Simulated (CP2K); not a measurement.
# C3H12AlN (SMILES C[N+](C)(C)[AlH3-]) at PM6

Aim: the vertical singlet–triplet gap of C3H12AlN at PM6, from 2 runs. 

The results are computed with CP2K 2026.2.

6 further runs of the same task are left out: 3 that didn't finish, 3 set aside as unsound or not needed.

### Step 1. The system as given

The species is C3H12AlN (17 atoms), meant as a singlet with charge 0. SMILES: `C[N+](C)(C)[AlH3-]`. Geometry: relaxed at PBE0-D4/def2-TZVP.

Bond lengths: C1–N2 1.467 Å, N2–C3 1.467 Å, N2–C4 1.467 Å, N2–Al5 2.053 Å, C1–H6 1.090 Å, C1–H7 1.096 Å, C1–H8 1.090 Å, C3–H9 1.090 Å, C3–H10 1.090 Å, C3–H11 1.096 Å, C4–H12 1.090 Å, C4–H13 1.096 Å, C4–H14 1.090 Å, Al5–H15 1.606 Å, Al5–H16 1.606 Å, Al5–H17 1.606 Å. Some angles: C1–N2–C3 110.1°, C1–N2–C4 110.1°, C1–N2–Al5 108.8°, C3–N2–C4 110.1°, C3–N2–Al5 108.8°, C4–N2–Al5 108.8°, N2–C1–H6 109.2°, N2–C1–H7 110.6°, N2–C1–H8 109.2°, N2–C3–H9 109.2°.

### Step 2. A single-point energy at PM6

File qs.inp:

```
&GLOBAL
  PROJECT_NAME qs
  RUN_TYPE ENERGY
  PRINT_LEVEL MEDIUM
&END

&FORCE_EVAL
  METHOD Quickstep
  &DFT
    &QS
      METHOD PM6
      EPS_DEFAULT 1.0E-10
      &SE
        &COULOMB
          CUTOFF [angstrom] 50
          RC_RANGE [angstrom] 0
        &END
        &EXCHANGE
          CUTOFF [angstrom] 50
          RC_RANGE [angstrom] 0
        &END
      &END
    &END
    &POISSON
      PERIODIC NONE
      POISSON_SOLVER ANALYTIC
    &END
    &SCF
      SCF_GUESS ATOMIC
      EPS_SCF 1.0E-07
      MAX_SCF 100
      ADDED_MOS 2
      &DIAGONALIZATION
        ALGORITHM STANDARD
      &END
      &MIXING
        METHOD DIRECT_P_MIXING
        ALPHA 0.4
      &END
    &END
    &PRINT
      &MOMENTS
        PERIODIC F
        REFERENCE COM
        MAX_MOMENT 1
      &END
      &MO ON
        ENERGIES T
        OCCUPATION_NUMBERS T
        NDIGITS 6
        &EACH
          QS_SCF 0
        &END
        ADD_LAST NUMERIC
      &END
      &HIRSHFELD OFF
      &END
    &END
  &END
  &SUBSYS
    &CELL
      ABC 20.7 20.1 20.9
      PERIODIC NONE
    &END
    &COORD
      C     10.154455    10.297010     8.804290
      N     10.656025     9.922620    10.131180
      C     11.938915    10.585080    10.391450
      C     10.812855     8.466590    10.219370
      Al     9.298375    10.529250    11.547040
      H     10.020195    11.378000     8.763060
      H     10.857925     9.985840     8.023400
      H      9.189825     9.817750     8.636700
      H     12.285715    10.316610    11.389410
      H     11.800705    11.665480    10.347700
      H     12.687575    10.281970     9.650410
      H     11.161165     8.202780    11.218050
      H     11.533745     8.109870     9.474680
      H      9.847415     7.990300    10.048120
      H      9.293565    12.109700    11.262680
      H      8.012425     9.694720    11.068880
      H     10.045365    10.026270    12.876600
    &END
  &END
&END
```

Launch:

```
$ OMP_NUM_THREADS=1 cp2k.psmp -i qs.inp -o qs.out
```

The log of the run:

```text
CP2K| version string:                                       CP2K version 2026.2
[...]
 GLOBAL| Method name                                                        CP2K
[...]
 GLOBAL| Run type                                                         ENERGY
[...]
                             - Atoms:                                         17
[...]
                             - Spherical basis functions:                     37
[...]
 Number of electrons:                                                         32
[...]
     1 P_Mix/Diag. 0.40E+00    0.0     0.82136053       -18.1425993480 -1.81E+01
[...]
    17 DIIS/Diag.  0.17E-07    0.0     0.00000004       -27.8751056539 -7.03E-13
  *** SCF run converged in    17 steps ***
  Core-core repulsion energy [eV]:                           2690.27854919859783
  Core Hamiltonian energy [eV]:                             -1192.09424598968599
  Two-electron integral energy [eV]:                        -4513.40900639982556
  Electronic energy [eV]:                                   -3448.79874918959831
  Total energy [eV]:                                         -758.52019999100071
  Atomic reference energy [eV]:                               761.27261138358176
  Heat of formation [kcal/mol]:                                63.47211960056369
[...]
 SE_DIPOLE| Moment [Debye]         -3.74442215       1.67307211       3.90483972
 SE_DIPOLE| Derivative [a.u.]       0.00000000       0.00000000       0.00000000
 ENERGY| Total FORCE_EVAL ( QS ) energy [hartree]            -27.875105653924443
[...]
```

Wall time 0.22 s (1 thread of Arm Neoverse V2, shared host).

### Step 3. The triplet, same level

File molecule.inp:

```
&GLOBAL
  PROJECT_NAME molecule
  RUN_TYPE ENERGY
  PRINT_LEVEL MEDIUM
&END GLOBAL

&FORCE_EVAL
  METHOD QUICKSTEP
  &DFT
    MULTIPLICITY 3
    UKS T
    &QS
      METHOD PM6
      EPS_DEFAULT 1.0E-10
      &SE
        &COULOMB
          CUTOFF [angstrom] 50
          RC_RANGE [angstrom] 0
        &END COULOMB
        &EXCHANGE
          CUTOFF [angstrom] 50
          RC_RANGE [angstrom] 0
        &END EXCHANGE
      &END SE
    &END QS
    &POISSON
      PERIODIC NONE
      POISSON_SOLVER ANALYTIC
    &END POISSON
    &SCF
      SCF_GUESS ATOMIC
      EPS_SCF 1.0E-07
      MAX_SCF 100
      ADDED_MOS 2
      &DIAGONALIZATION
        ALGORITHM STANDARD
      &END DIAGONALIZATION
      &MIXING
        METHOD DIRECT_P_MIXING
        ALPHA 0.4
      &END MIXING
    &END SCF
    &PRINT
      &MOMENTS
        PERIODIC F
        REFERENCE COM
        MAX_MOMENT 1
      &END MOMENTS
      &MO ON
        ENERGIES T
        OCCUPATION_NUMBERS T
        NDIGITS 6
        &EACH
          QS_SCF 0
        &END EACH
        ADD_LAST NUMERIC
      &END MO
      &HIRSHFELD OFF
      &END HIRSHFELD
    &END PRINT
  &END DFT
  &SUBSYS
    &CELL
      ABC 20.7 20.1 20.9
      PERIODIC NONE
    &END CELL
    &COORD
      C     10.154455    10.297010     8.804290
      N     10.656025     9.922620    10.131180
      C     11.938915    10.585080    10.391450
      C     10.812855     8.466590    10.219370
      Al     9.298375    10.529250    11.547040
      H     10.020195    11.378000     8.763060
      H     10.857925     9.985840     8.023400
      H      9.189825     9.817750     8.636700
      H     12.285715    10.316610    11.389410
      H     11.800705    11.665480    10.347700
      H     12.687575    10.281970     9.650410
      H     11.161165     8.202780    11.218050
      H     11.533745     8.109870     9.474680
      H      9.847415     7.990300    10.048120
      H      9.293565    12.109700    11.262680
      H      8.012425     9.694720    11.068880
      H     10.045365    10.026270    12.876600
    &END COORD
  &END SUBSYS
&END FORCE_EVAL
```

Launch:

```
$ OMP_NUM_THREADS=1 cp2k.psmp -i molecule.inp -o molecule.out
```

The log of the run:

```text
CP2K| version string:                                       CP2K version 2026.2
[...]
 GLOBAL| Method name                                                        CP2K
[...]
 GLOBAL| Run type                                                         ENERGY
[...]
                             - Atoms:                                         17
[...]
                             - Spherical basis functions:                     37
[...]
 Number of electrons:                                                         17
[...]
     1 P_Mix/Diag. 0.40E+00    0.0     0.41764188       -18.1425993480 -1.81E+01
[...]
    17 DIIS/Diag.  0.50E-07    0.0     0.00000009       -27.7042327053 -1.03E-12
  *** SCF run converged in    17 steps ***
  Core-core repulsion energy [eV]:                           2690.27854919859783
  Core Hamiltonian energy [eV]:                             -1189.93757958431775
  Two-electron integral energy [eV]:                        -4508.42296042062299
  Electronic energy [eV]:                                   -3444.14905979462901
  Total energy [eV]:                                         -753.87051059603129
  Atomic reference energy [eV]:                               761.27261138358176
  Heat of formation [kcal/mol]:                               170.69651279209748
[...]
 SE_DIPOLE| Moment [Debye]         -2.67184064       1.19382290       2.78618580
 SE_DIPOLE| Derivative [a.u.]       0.00000000       0.00000000       0.00000000
 ENERGY| Total FORCE_EVAL ( QS ) energy [hartree]            -27.704232705327634
[...]
```

Wall time 0.24 s (1 thread of Arm Neoverse V2, shared host).

### Step 4. What came out

Level: PM6.

| quantity | value |
| --- | --- |
| singlet: total energy | -27.87511 Eh |
| singlet: dipole moment | 5.66 D |
| singlet: HOMO energy | -10.09 eV |
| singlet: LUMO energy | 1.41 eV |
| singlet: HOMO–LUMO gap | 11.51 eV |
| singlet: heat of formation | 63.5 kcal/mol |
| triplet: total energy | -27.70423 Eh |
| triplet: dipole moment | 4.04 D |
| triplet: HOMO energy (highest over α and β) | -6.17 eV |
| triplet: LUMO energy (lowest over α and β) | -3.21 eV |
| triplet: heat of formation | 170.7 kcal/mol |
| vertical energy of the triplet above the singlet | 4.650 eV |

What this shows: At this shape the triplet lies 4.65 eV (449 kJ/mol) above the singlet.
